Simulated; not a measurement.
# CH8Si2Te: energies of removing a hydrogen

Wanted for CH8Si2Te: energies of removing a hydrogen. SMILES: C[SiH2][SiH2][TeH].

All numbers are computed with an electronic-structure code, driven from Python. Level of theory: r2SCAN0/def2-SVP.

## Step 1: The structure

Bond lengths: C1–Si2 1.809 Å, Si2–Si3 2.216 Å, Si3–Te4 2.432 Å, C1–H5 1.110 Å, C1–H6 1.168 Å, C1–H7 1.106 Å, Si2–H8 1.425 Å, Si2–H9 1.517 Å, Si3–H10 1.487 Å, Si3–H11 1.500 Å, Te4–H12 1.785 Å. Angles (14 of 19 angles, heavy atoms first): C1–Si2–Si3 107.7°, Si2–Si3–Te4 111.9°, C1–Si2–H8 110.9°, C1–Si2–H9 109.7°, Si3–Si2–H8 108.7°, Si3–Si2–H9 110.7°, Si2–C1–H5 113.8°, Si2–C1–H6 111.0°, Si2–C1–H7 112.3°, Si2–Si3–H10 109.2°, Si2–Si3–H11 108.5°, Te4–Si3–H10 109.6°, Te4–Si3–H11 110.2°, Si3–Te4–H12 88.4°.

No structure file is read: the coordinates are typed or built in the script.

## Step 2: Script

ch8si2te.py

```python
"""X-H bond energies of CH8Si2Te without relaxation."""

import dft as az

SETTINGS = {
    "basis_set": "def2-SVP",
    "xc": "R2SCAN0",
}


def energy(molecule, charge=0, unpaired=0):
    calc = (
        molecule.calculation()
        .basis(gaussian=SETTINGS["basis_set"])  # the orbital basis, by name
        .functional(SETTINGS["xc"])
    )
    if charge:
        calc = calc.charge(charge)
    if unpaired:
        calc = calc.spin("collinear", total=unpaired)
    report = calc.run(threads=1).report
    if report["published_state_doubts"]:
        print("  doubts:", report["published_state_doubts"])
    return report["free_energy_ev"]

def without(molecule, index):
    rest = az.Crystal.molecule()
    for i, site in enumerate(molecule.cartesian_sites):
        if i != index:
            rest = rest.atom(site.symbol, site.position_ang)
    return rest


def main() -> None:
    geometry_ang = [
        ("C", [-0.901, 1.5, -0.0865]),
        ("Si", [-0.2292, 0.1982, 0.9742]),
        ("Si", [1.33, -0.8741, -0.1792]),
        ("Te", [0.4432, -1.8299, -2.2322]),
        ("H", [-0.1474, 2.2488, -0.4075]),
        ("H", [-1.7372, 2.1003, 0.4652]),
        ("H", [-1.3649, 1.0941, -1.0053]),
        ("H", [-1.2452, -0.7308, 1.3437]),
        ("H", [0.3615, 0.8152, 2.2276]),
        ("H", [2.4323, 0.0697, -0.5048]),
        ("H", [1.9063, -1.954, 0.6874]),
        ("H", [-0.7714, -2.6927, -1.2485]),
    ]
    geometry = az.Crystal.molecule()
    for symbol, xyz in geometry_ang:
        geometry = geometry.atom(symbol, xyz)

    whole = energy(geometry, 0)
    hydrogen = energy(az.Crystal.molecule().atom("H", (0, 0, 0)), 0, 1)
    print(f"E(molecule) = {whole:.5f} eV, E(H) = {hydrogen:.5f} eV")
    for index in [6, 8, 10]:
        radical = energy(without(geometry, index), 0, 1)
        print(f"H{index}: homolysis {(radical + hydrogen - whole):.3f} eV")


if __name__ == "__main__":
    main()
```

## Step 3: The calls as engine input

The engine receives this input (first run):

```yaml
crystal:
  periodic: [false, false, false]
  atoms:
    - { symbol: C, position_ang: [-0.901, 1.5, -0.0865] }
    - { symbol: Si, position_ang: [-0.2292, 0.1982, 0.9742] }
    - { symbol: Si, position_ang: [1.33, -0.8741, -0.1792] }
    - { symbol: Te, position_ang: [0.4432, -1.8299, -2.2322] }
    - { symbol: H, position_ang: [-0.1474, 2.2488, -0.4075] }
    - { symbol: H, position_ang: [-1.7372, 2.1003, 0.4652] }
    - { symbol: H, position_ang: [-1.3649, 1.0941, -1.0053] }
    - { symbol: H, position_ang: [-1.2452, -0.7308, 1.3437] }
    - { symbol: H, position_ang: [0.3615, 0.8152, 2.2276] }
    - { symbol: H, position_ang: [2.4323, 0.0697, -0.5048] }
    - { symbol: H, position_ang: [1.9063, -1.954, 0.6874] }
    - { symbol: H, position_ang: [-0.7714, -2.6927, -1.2485] }
basis:
  gaussian:
    orbitals: def2-SVP
hamiltonian:
  xc: r2scan0
```

## Step 4: The run

Started as:

```
$ python ch8si2te.py
```

Output:

```text
E(molecule) = -24209.88826 eV, E(H) = -13.58464 eV
H6: homolysis 4.814 eV
H8: homolysis 3.854 eV
H10: homolysis 3.651 eV
```

Wall time 75 s (1 thread of Arm Neoverse V1, shared host); peak memory 0.49 GiB.

## Step 5: Inputs of later runs

The engine's inputs for some of the other runs:

Run 2, against run 1:

```diff
@@ -4,12 +4 @@
-    - { symbol: C, position_ang: [-0.901, 1.5, -0.0865] }
-    - { symbol: Si, position_ang: [-0.2292, 0.1982, 0.9742] }
-    - { symbol: Si, position_ang: [1.33, -0.8741, -0.1792] }
-    - { symbol: Te, position_ang: [0.4432, -1.8299, -2.2322] }
-    - { symbol: H, position_ang: [-0.1474, 2.2488, -0.4075] }
-    - { symbol: H, position_ang: [-1.7372, 2.1003, 0.4652] }
-    - { symbol: H, position_ang: [-1.3649, 1.0941, -1.0053] }
-    - { symbol: H, position_ang: [-1.2452, -0.7308, 1.3437] }
-    - { symbol: H, position_ang: [0.3615, 0.8152, 2.2276] }
-    - { symbol: H, position_ang: [2.4323, 0.0697, -0.5048] }
-    - { symbol: H, position_ang: [1.9063, -1.954, 0.6874] }
-    - { symbol: H, position_ang: [-0.7714, -2.6927, -1.2485] }
+    - { symbol: H, position_ang: [0.0, 0.0, 0.0] }
@@ -20,0 +10,3 @@
+magnetization:
+  spin_polarized: true
+  initial_magnetization: 1.0
```

Run 3, against run 1:

```diff
@@ -10 +9,0 @@
-    - { symbol: H, position_ang: [-1.3649, 1.0941, -1.0053] }
@@ -20,0 +20,3 @@
+magnetization:
+  spin_polarized: true
+  initial_magnetization: 1.0
```

Run 5, against run 1:

```diff
@@ -14 +13,0 @@
-    - { symbol: H, position_ang: [1.9063, -1.954, 0.6874] }
@@ -20,0 +20,3 @@
+magnetization:
+  spin_polarized: true
+  initial_magnetization: 1.0
```

## Step 6: What the script built

Run 5 starts from these 11 atoms:

```xyz
11

C    -0.901    1.500   -0.086
Si   -0.229    0.198    0.974
Si    1.330   -0.874   -0.179
Te    0.443   -1.830   -2.232
H    -0.147    2.249   -0.407
H    -1.737    2.100    0.465
H    -1.365    1.094   -1.005
H    -1.245   -0.731    1.344
H     0.361    0.815    2.228
H     2.432    0.070   -0.505
H    -0.771   -2.693   -1.248
```

## Step 7: The engine's runs

From the records of these 5 runs:

```csv
run,system,unpaired or total moment,energy (eV),<S²>,SCF cycles,CPU time (s)
1,CH8Si2Te,not set,-24209.8883,0.00,16,11
2,H,1,-13.5846,0.75,6,0.29
3,CH7Si2Te,1,-24191.4899,0.76,25,21
4,CH7Si2Te,1,-24192.4498,0.76,22,21
5,CH7Si2Te,1,-24192.6529,0.76,24,22
```

Totals carry meaning only in balanced differences at one level of theory.

## Step 8: Summary of results

| quantity | value |
| --- | --- |
| weakest bond to hydrogen among those tried (homolysis) | H10 (counted from 0), 3.651 eV |
| runs compared | 5 |

What this shows: The fragments aren't relaxed and zero-point energy is left out, so these aren't bond dissociation enthalpies. All 5 runs converged (6 to 25 cycles). The geometry is a force-field or estimated start, not a minimum of this method, and the basis set is short of its limit. All parts are taken at fixed geometry, without zero-point energy. def2 sets replace the cores of elements past krypton by effective core potentials. The spin-orbit lowering of heavy atoms is left out.
